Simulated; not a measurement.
# Re3Cl: one candidate structure, part 2 of 2

Aim: relax Re3Cl from this start, Li3N type (P6/mmm, No. 191), and see where it ends.

DFT PBE, scalar-relativistic, plane waves, PAW. The steps go on from the part before.

### 4 Full relaxation (candidate A)

File input.yaml:

```yaml
crystal:
  lattice:
    - [4.3860863719, 0.0, 0.0]
    - [-2.193043186, 3.7984622213, 0.0]
    - [0.0, 0.0, 4.359311526]
  atoms:
    - { symbol: Re, position: [0.0, 0.0, 0.5], spin: 0.58 }
    - { symbol: Re, position: [0.3333333333, 0.6666666667, 0.0] }
    - { symbol: Re, position: [0.6666666667, 0.3333333333, 0.0] }
    - { symbol: Cl, position: [0.0, 0.0, 0.0] }
basis:
  ecutwfc: 420
kpoints:
  mp_grid: { grid: [12, 12, 10] }
hamiltonian:
  xc: pbe
scf:
  occupations: { method: gaussian, width: 0.1 }
output:
  forces: true
  stress: true
  eigenvalues: true
  populations: true
magnetization:
  spin_polarized: true
relax:
  adjacent_minimum: "off"
  f_tol: 0.01
  max_steps: 80
  cell: { stress_tol: 0.05 }
```

Launch:

```console
dft run input.yaml --threads 1 --pin off --max-ram 2560MiB --backend cpu --events-out ev --progress --plain --runs-dir out
```

Output:

```text
Warning: RAYON_NUM_THREADS=1 ignored (pool sized by the plan → 1); use --threads N
Engine: dft, x86_64-unknown-linux-gnu
Pseudopotentials: kind: paw
Pseudopotential: Re, paw, valence charge 15, recommended cutoff 420 eV (normal), Re.paw
Pseudopotential: Cl, paw, valence charge 7, recommended cutoff 420 eV (normal), Cl.paw
Functional definition: PBE
  parameter kappa = 0.804
  parameter beta = 0.06672455060314922
  exchange = pbe_x(kappa = kappa, mu = beta*pi^2/3)
  correlation = pbe_c(beta = beta)
Crystal: 4 atoms, lattice volume = 72.628 Å³
Basis set: ecut = 420 eV, 1473 PW (Γ), exchange–correlation on 60×60×60 points (8 copies of the dense FFT grid, shifted against one another)
Bands: 32, of which v1, the nominal top of the filled ones, is band 26 counted from 1 (25 counted from 0)
Symmetry: 24 space group operations
Space group: P6/mmm (ITA 191), of the structure as read, at distance tolerance 4.2e-5 Å
Magnetic group: BNS 191.233 (UNI 1463), of the structure as read, at distance tolerance 4.2e-5 Å
k-points: 114 of 1440
Non-local potential: Re, projectors of the file, l = 0: 3, l = 1: 2, l = 2: 2, l = 3: 1
Non-local potential: Cl, projectors of the file, l = 0: 2, l = 1: 2, l = 2: 2
PAW form: soft (Blöchl's): semilocal exchange-correlation on the pseudo side does not see the compensation charge
PAW one-centre angular grid: Re, 590 points (default); XC on 64 Gauss nodes
PAW one-centre angular grid: Cl, 110 points (default); XC on 64 Gauss nodes
Initial density: superposition of atomic densities (chi_scale 0.1, normalization cell, long waves kept (reshape's long-wave potential 0.00 eV rms))
Starting moments: Σ|m| = 0.58 μB on 1 of 4 sites
Initial wavefunctions: pseudopotential atomic-orbital guess
Functional: x = pbe(κ = 0.804, μ = 0.2195149727645171), c = pbe(β = 0.06672455060314922)
SCF iter   1: F=—  HF=-33676.802373 eV  |F-HF|=—  |Δ(HF+E_count)|=         —  Δρ=4.35e-2 (↑4.35e-2 ↓4.28e-2)  dr2=1.15e1  dr2_m=3.95e-3  M=0.475 μB ∫|m|=0.523 μB  β_m=0.30  ethr=3.10e-3  ⟨swp⟩=5.9  Hψ=27507  notcnv=0
Mixer restart at iter 1: flushing history
preconditioner: auto → Kerker (q_TF=auto, 2.581 Å⁻¹)  [metal: Δε(μ)=0.003 eV  Ē_g=6.087 eV  σ=0.100 eV  W_gap=0.01  n_scr=20 (ndim 8)  ℏωp=23.1 eV  f_vac=0.000  D(μ)=5.77/eV (n_scr^D=70)]
spin=Collinear: Kerker preconditioning applied to the charge; magnetization (m = ρ↑ − ρ↓) channel mixes plain (no charge-response kernel on spin).
SCF iter   2: F=—  HF=-33675.106152 eV  |F-HF|=—  |Δ(HF+E_count)|=    1.70e0  Δρ=2.65e-2 (↑2.65e-2 ↓2.61e-2)  dr2=3.88e0  dr2_m=2.06e-3  M=0.443 μB ∫|m|=0.517 μB  β_m=0.50  ethr=3.10e-3  ⟨swp⟩=2.0  Hψ=13084  notcnv=0  defer=127
SCF iter   3: F=—  HF=-33674.348578 eV  |F-HF|=—  |Δ(HF+E_count)|=   7.58e-1  Δρ=9.64e-3 (↑9.47e-3 ↓9.64e-3)  dr2=3.67e-1  dr2_m=4.81e-4  M=0.416 μB ∫|m|=0.515 μB  β_m=0.75  ethr=3.10e-3  ⟨swp⟩=2.1  Hψ=13345  notcnv=0  defer=137
SCF iter   4: F=—  HF=-33674.351878 eV  |F-HF|=—  |Δ(HF+E_count)|=   3.30e-3  Δρ=2.45e-3 (↑2.45e-3 ↓2.22e-3)  dr2=1.82e-2  dr2_m=4.21e-5  M=0.405 μB ∫|m|=0.518 μB  β_m=0.87  ethr=7.06e-4  ⟨swp⟩=2.1  Hψ=12718  notcnv=0  defer=153
SCF iter   5: F=—  HF=-33674.358838 eV  |F-HF|=—  |Δ(HF+E_count)|=         —  Δρ=1.67e-3 (↑1.67e-3 ↓9.75e-4)  dr2=1.00e-2  dr2_m=3.09e-4  M=0.365 μB ∫|m|=0.484 μB  β_m=0.87  ethr=3.50e-5  ⟨swp⟩=2.0  Hψ=10886  notcnv=0  defer=148
Mixer restart at iter 5: flushing history
SCF iter   6: F=—  HF=-33674.357256 eV  |F-HF|=—  |Δ(HF+E_count)|=   1.58e-3  Δρ=8.97e-4 (↑5.97e-4 ↓8.97e-4)  dr2=1.78e-3  dr2_m=1.49e-4  M=0.344 μB ∫|m|=0.462 μB  β_m=0.83  ethr=1.92e-5  ⟨swp⟩=2.0  Hψ=9921  notcnv=0  defer=147
SCF iter   7: F=—  HF=-33674.358035 eV  |F-HF|=—  |Δ(HF+E_count)|=   7.79e-4  Δρ=5.74e-4 (↑4.24e-4 ↓5.74e-4)  dr2=4.03e-4  dr2_m=1.31e-4  M=0.331 μB ∫|m|=0.446 μB  β_m=0.90  ethr=3.42e-6  ⟨swp⟩=2.0  Hψ=9448  notcnv=0  defer=147
SCF iter   8: F=—  HF=-33674.358040 eV  |F-HF|=—  |Δ(HF+E_count)|=   4.68e-6  Δρ=4.22e-4 (↑4.22e-4 ↓1.84e-4)  dr2=1.45e-4  dr2_m=5.14e-5  M=0.301 μB ∫|m|=0.407 μB  β_m=0.96  ethr=7.74e-7  ⟨swp⟩=2.0  Hψ=11639  notcnv=0  defer=147
SCF iter   9: F=—  HF=-33674.358152 eV  |F-HF|=—  |Δ(HF+E_count)|=   1.12e-4  Δρ=2.71e-4 (↑2.71e-4 ↓2.00e-4)  dr2=2.52e-5  dr2_m=3.47e-5  M=0.280 μB ∫|m|=0.379 μB  β_m=0.98  ethr=2.78e-7  ⟨swp⟩=2.0  Hψ=11530  notcnv=0  defer=147
SCF iter  10: F=—  HF=-33674.358154 eV  |F-HF|=—  |Δ(HF+E_count)|=   1.47e-6  Δρ=2.10e-4 (↑1.79e-4 ↓2.10e-4)  dr2=6.37e-6  dr2_m=2.44e-5  M=0.265 μB ∫|m|=0.358 μB  β_m=0.11  ethr=4.84e-8  ⟨swp⟩=2.0  Hψ=12570  notcnv=0  defer=147
SCF iter  11: F=—  HF=-33674.358168 eV  |F-HF|=—  |Δ(HF+E_count)|=   1.41e-5  Δρ=1.82e-4 (↑1.82e-4 ↓1.81e-4)  dr2=1.78e-6  dr2_m=2.15e-5  M=0.257 μB ∫|m|=0.346 μB  β_m=0.20  ethr=1.22e-8  ⟨swp⟩=2.0  Hψ=12778  notcnv=0  defer=147
SCF iter  12: F=—  HF=-33674.358207 eV  |F-HF|=—  |Δ(HF+E_count)|=   3.91e-5  Δρ=1.31e-4 (↑1.31e-4 ↓1.30e-4)  dr2=7.56e-7  dr2_m=1.12e-5  M=0.228 μB ∫|m|=0.304 μB  β_m=0.51  ethr=3.43e-9  ⟨swp⟩=3.0  Hψ=16225  notcnv=0  defer=147
SCF iter  13: F=—  HF=-33674.358256 eV  |F-HF|=—  |Δ(HF+E_count)|=   4.90e-5  Δρ=6.05e-5 (↑5.37e-5 ↓6.05e-5)  dr2=6.40e-7  dr2_m=1.91e-6  M=0.154 μB ∫|m|=0.203 μB  β_m=0.76  ethr=1.45e-9  ⟨swp⟩=4.0  Hψ=21564  notcnv=0  defer=146
SCF iter  14: F=—  HF=-33674.358265 eV  |F-HF|=—  |Δ(HF+E_count)|=   9.18e-6  Δρ=4.69e-5 (↑3.45e-5 ↓4.69e-5)  dr2=9.41e-7  dr2_m=7.80e-7  M=0.115 μB ∫|m|=0.151 μB  β_m=0.41  ethr=1.23e-9  ⟨swp⟩=3.8  Hψ=19286  notcnv=0  defer=143
SCF iter  15: F=—  HF=-33674.358270 eV  |F-HF|=—  |Δ(HF+E_count)|=   4.46e-6  Δρ=2.56e-5 (↑2.23e-5 ↓2.56e-5)  dr2=4.19e-7  dr2_m=2.55e-7  M=0.064 μB ∫|m|=0.082 μB  β_m=0.94  ethr=1.23e-9  ⟨swp⟩=4.0  Hψ=21265  notcnv=0  defer=143
SCF iter  16: F=—  HF=-33674.358271 eV  |F-HF|=—  |Δ(HF+E_count)|=   7.94e-7  Δρ=1.48e-5 (↑1.03e-5 ↓1.48e-5)  dr2=2.20e-7  dr2_m=5.02e-8  M=0.003 μB ∫|m|=0.003 μB  β_m=0.97  ethr=8.05e-10  ⟨swp⟩=4.0  Hψ=21663  notcnv=0  defer=141
SCF iter  17: F=—  HF=-33674.358270 eV  |F-HF|=—  |Δ(HF+E_count)|=   1.62e-7  Δρ=8.67e-6 (↑8.67e-6 ↓7.70e-6)  dr2=1.88e-7  dr2_m=1.50e-9  M=-0.040 μB ∫|m|=0.053 μB  β_m=0.98  ethr=4.22e-10  ⟨swp⟩=4.0  Hψ=21773  notcnv=0  defer=139
SCF iter  18: F=—  HF=-33674.358270 eV  |F-HF|=—  |Δ(HF+E_count)|=   2.08e-7  Δρ=6.34e-6 (↑4.52e-6 ↓6.34e-6)  dr2=9.22e-9  dr2_m=1.69e-8  M=-0.053 μB ∫|m|=0.070 μB  β_m=0.99  ethr=3.61e-10  ⟨swp⟩=3.1  Hψ=16597  notcnv=0  defer=139
SCF iter  19: F=—  HF=-33674.358270 eV  |F-HF|=—  |Δ(HF+E_count)|=   2.47e-7  Δρ=6.97e-6 (↑5.26e-6 ↓6.97e-6)  dr2=4.98e-8  dr2_m=3.17e-9  M=-0.037 μB ∫|m|=0.049 μB  β_m=0.99  ethr=1.77e-11  ⟨swp⟩=4.1  Hψ=22072  notcnv=0  defer=139
SCF iter  20: F=—  HF=-33674.358271 eV  |F-HF|=—  |Δ(HF+E_count)|=   1.03e-7  Δρ=3.83e-6 (↑3.38e-6 ↓3.83e-6)  dr2=1.98e-8  dr2_m=2.92e-10  M=-0.028 μB ∫|m|=0.036 μB  β_m=1.00  ethr=1.77e-11  ⟨swp⟩=4.0  Hψ=21716  notcnv=0  defer=138
SCF iter  21: F=—  HF=-33674.358271 eV  |F-HF|=—  |Δ(HF+E_count)|=   3.09e-8  Δρ=1.16e-6 (↑6.77e-7 ↓1.16e-6)  dr2=3.76e-9  dr2_m=6.82e-11  M=-0.024 μB ∫|m|=0.032 μB  β_m=1.00  ethr=1.77e-11  ⟨swp⟩=5.3  Hψ=32996  notcnv=0
SCF iter  22: F=-33674.358271 eV  HF=-33674.358271 eV  |F-HF|=5.09e-11  |Δ(HF+E_count)|=   1.96e-8  Δρ=2.99e-7 (↑2.43e-7 ↓2.99e-7)  dr2=1.16e-11  dr2_m=4.49e-11  M=-0.020 μB ∫|m|=0.027 μB  ethr=7.23e-12  ⟨swp⟩=6.0  Hψ=30214  notcnv=0
SCF 1 converged in 22 iterations: F = -33674.358271 eV  dr2 = 1.16e-11
relax step   1: F+E_penalty+E_count = -33674.35827060 eV  Δ(F+E_penalty+E_count) = +0.000e0 eV  max|allowed force component| = 1.006e-16 eV/Å  Δτ_max = 0.0000 Å  P = -0.526 GPa  Ω = 72.628 Å³  (22 SCF iters, dr2 threshold 1.00e-7 eV, accepted)
[... 20 lines left out ...]
relax step   2: F+E_penalty+E_count = -33674.36476648 eV  Δ(F+E_penalty+E_count) = -6.496e-3 eV  max|allowed force component| = 8.211e-17 eV/Å  Δτ_max = 0.0000 Å  P = -0.145 GPa  Ω = 72.400 Å³  energy of the carried Pulay correction = +1.348e-4 eV  (10 SCF iters, dr2 threshold 4.00e-7 eV, accepted)
[... 15 lines left out ...]
relax step   3: F+E_penalty+E_count = -33674.36484508 eV  Δ(F+E_penalty+E_count) = -7.860e-5 eV  max|allowed force component| = 3.238e-17 eV/Å  Δτ_max = 0.0000 Å  P = +0.069 GPa  Ω = 72.312 Å³  energy of the carried Pulay correction = +1.833e-4 eV  (8 SCF iters, dr2 threshold 1.46e-7 eV, accepted)
[... 13 lines left out ...]
relax step   4: F+E_penalty+E_count = -33674.36483592 eV  Δ(F+E_penalty+E_count) = +9.156e-6 eV  max|allowed force component| = 3.932e-17 eV/Å  Δτ_max = 0.0000 Å  P = -0.001 GPa  Ω = 72.340 Å³  energy of the carried Pulay correction = +1.682e-4 eV  (7 SCF iters, dr2 threshold 1.39e-8 eV, accepted)
[... 16 lines left out ...]
relax step   5: F+E_penalty+E_count = -33674.36466122 eV  Δ(F+E_penalty+E_count) = +1.747e-4 eV  max|allowed force component| = 5.551e-17 eV/Å  Δτ_max = 0.0000 Å  P = -0.001 GPa  Ω = 72.340 Å³  stress off target by 1.76e-3 GPa  SCF on the basis re-selected at this cell (its energy is not comparable with the rows above)  (10 SCF iters)
basis re-selected at this cell: Δ(F+E_penalty+E_count) = +1.747e-4 eV, ΔP = +0.000 GPa vs the last step (what re-selecting the basis moved, of the pressure what is left beyond the Pulay correction that the steps carried, after the strain that the cell walked since its last selection, with what the two solves' SCF thresholds leave and, on support functions, any second-order correction that the steps lacked; it is no measure of the basis error at this ecutwfc). This SCF's stress stands 1.76e-3 GPa from its target on what of the cell is left free (relax.cell.stress_tol is 5.00e-2 GPa) and its largest allowed force component is 5.55e-17 eV/Å (relax.f_tol is 1.00e-2 eV/Å): within both
SCF converged after 10 iterations
Magnetization: -0.0000 μB (26.0000 up, 26.0000 down)
Absolute magnetization: 0.0000 μB (∫|ρ↑−ρ↓|, with the PAW one-centre terms)
Spin contamination: 0.0000 ħ² per cell (⟨S²⟩ above its minimum at these occupations)
Per-site moments (μB) at R_I (Å): [(-3.0420300794124684e-6, 0.8919762205714664), (2.0230907928618274e-7, 1.0466647069560648), (2.0230907910171954e-7, 1.0466647069560648), (-1.2382316868552352e-7, 0.8919762205714664)]
Free energy (F): -33674.364661 eV
Harris-Foulkes:  -33674.364661 eV  (|F-HF|=2.18e-11)
Internal energy: -33674.338932 eV  (E = F + TS)
E sigma→0 (E₀):  -33674.351797 eV
Entropy (-TS):   -0.025729 eV (-6.432 meV/atom)
Fermi energy:    16.797023 eV
--- Per-component energies (eV) ---
  E_band       = -519.863883
  E_kinetic    = 1783.072952
  E_local      = -3801.217715  (includes V_loc(G=0)·N_el)
  E_nonlocal   = 185.552445
  E_hartree    = 1384.007113
  E_xc         = -1312.087569
  E_vxc        = -1025.934175  (∫ρ·V_xc dr)
  E_paw        = -26639.125959  (= ΣΔE_a)
  E_vpaw       = -429.351473  (= ΣTr[D̂ρ^β])
  E_aug_tail   = -0.000133  (compensation charges beyond the density's cutoff)
  E_ewald      = -5274.540066
  E_smearing   = -0.025729  (= −TS)
  E_closure    = 0.000000  (closes the sum)
  Σ components = -33674.364661   (vs F -33674.364661, Δ=0.00e0)
--- Forces (eV/Å), atoms counted from 1 ---
  atom   1  Re     0.00000000     0.00000000     0.00000000
  atom   2  Re     0.00000000     0.00000000     0.00000000
  atom   3  Re    -0.00000000    -0.00000000     0.00000000
  atom   4  Cl     0.00000000     0.00000000     0.00000000
  max |Σ_I F_I| component: 9.25e-18 eV/Å
--- Stress (GPa, compression-positive) ---
       -0.001760      -0.000000       0.000000
       -0.000000      -0.001760       0.000000
        0.000000       0.000000       0.001505
  P = ⅓ Tr σ = -0.0007 GPa (-0.007 kbar)
--- Band table (eV; the first three rows and the last of 228) ---
  k-point 0 ↑: bands = ["-63.6831", "-63.5222", "-63.4554", "-26.0336", "-26.0336", "-25.9744", "-25.5257", "-25.3139", "-25.2071", "-25.2071", "-25.1127", "-25.1127", "-4.1151", "7.2602", "7.2602", "9.0040", "10.8545", "13.0374", "13.5715", "13.5715", "14.1634", "14.1634", "14.4808", "14.4808", "15.8060", "15.8060", "16.6558", "17.3014", "18.4856", "18.4856", "19.5003", "19.5003"]
[... 3 lines left out ...]
--- Relaxed structure (4 steps of the walk, 4 accepted, 1 SCFs on fresh bases) ---
  F+E_penalty+E_count = -33674.36466122 eV   max|allowed force component| = 5.551e-17 eV/Å   (the final SCF, on the basis selected at the relaxed cell)
  cell:  # Å, volume = 72.3400 Å³
    - [4.394852002271746, 2.8925355032203648e-11, 0.0]
    - [-2.197426001160922, 3.806053479825774, 0.0]
    - [0.0, 0.0, 4.3247331906495345]
  atoms:
    - { symbol: Re, position: [-4.44648800910284e-36, 5.7436862289304e-36, 0.5000000000000001] }
    - { symbol: Re, position: [0.33333333333333337, 0.666666666666667, 0.0] }
    - { symbol: Re, position: [0.6666666666666667, 0.3333333333333334, 0.0] }
    - { symbol: Cl, position: [4.267389776755645e-36, -2.4427171318620257e-36, 0.0] }
--- Löwdin populations: 4 sites ---
  site symbol       q [e]    m [muB]
     0     Re     14.9523    -0.0000
     1     Re     14.8707     0.0000
     2     Re     14.8707     0.0000
     3     Cl      6.6061    -0.0000
  spilling = 0.013464 (of n_electrons = 52.000000)
```

Wall time 4.1 min (1 thread of Intel Xeon Platinum 8259CL at 2.50GHz (Skylake/Cascade Lake), shared host); peak memory 0.7 GiB.

The steps of the relaxation:

| step | energy from step 1 (eV/cell) | largest force component (eV/Å) | pressure (GPa) | volume (Å³) |
| --- | --- | --- | --- | --- |
| 1 | 0.0000 | 0.0000 | -0.53 | 72.63 |
| 2 | -0.0065 | 0.0000 | -0.14 | 72.40 |
| 3 | -0.0066 | 0.0000 | 0.07 | 72.31 |
| 4 | -0.0066 | 0.0000 | 0.00 | 72.34 |
| 5 | -0.0064 | 0.0000 | 0.00 | 72.34 |

Step 1 is the start. Step 5 repeats the geometry before it on a plane-wave basis chosen anew for that cell, so its energy need not be comparable with the rows above.

|  | before | after | change |
| --- | --- | --- | --- |
| a (Å) | 4.386 | 4.395 | +0.2 % |
| b (Å) | 4.386 | 4.395 | +0.2 % |
| c (Å) | 4.359 | 4.325 | -0.8 % |
| volume (Å³/atom) | 18.16 | 18.08 | -0.4 % |
| shortest distance (Å) | 2.180 | 2.162 | -0.8 % |
| space group (0.01 Å) | P6/mmm | P6/mmm | same |

The run keeps the 24 symmetry operations of the start, so it could not have lowered the symmetry.

Site by site:

```csv
atom,Löwdin electrons
Re1,14.95
Re2,14.87
Re3,14.87
Cl4,6.61
```

The Löwdin counts miss 0.70 of the 52 electrons, which the atomic orbitals do not span, so they are no charges.

### 5 Results

What follows sums up all 2 parts.

Formation energies count from the elements, computed with the same settings in runs not shown here.

Rows marked E are candidates relaxed earlier by the same steps.

| candidate | start | space group at the end | atoms | volume (Å³/atom) | energy above the lowest (meV/atom) | gap on the mesh (eV) | formation energy (eV/atom) |
| --- | --- | --- | --- | --- | --- | --- | --- |
| E1 | A15 type (Pm-3n, No. 223) | Pm-3n | 8 | 15.50 | 0.0 | 0.00 | +1.563 |
| A | Li3N type (P6/mmm, No. 191) | P6/mmm | 4 | 18.08 | 767.9 | 0.00 | +2.330 |

What this shows: E1 (Pm-3n) is lowest, 768 meV/atom under A. The ranking holds among these candidates alone. The lowest formation energy here, +1.56 eV/atom, is positive, so the elements lie lower than the structures tried; another structure of the compound can lie lower. Spin-orbit coupling is left out for Re.
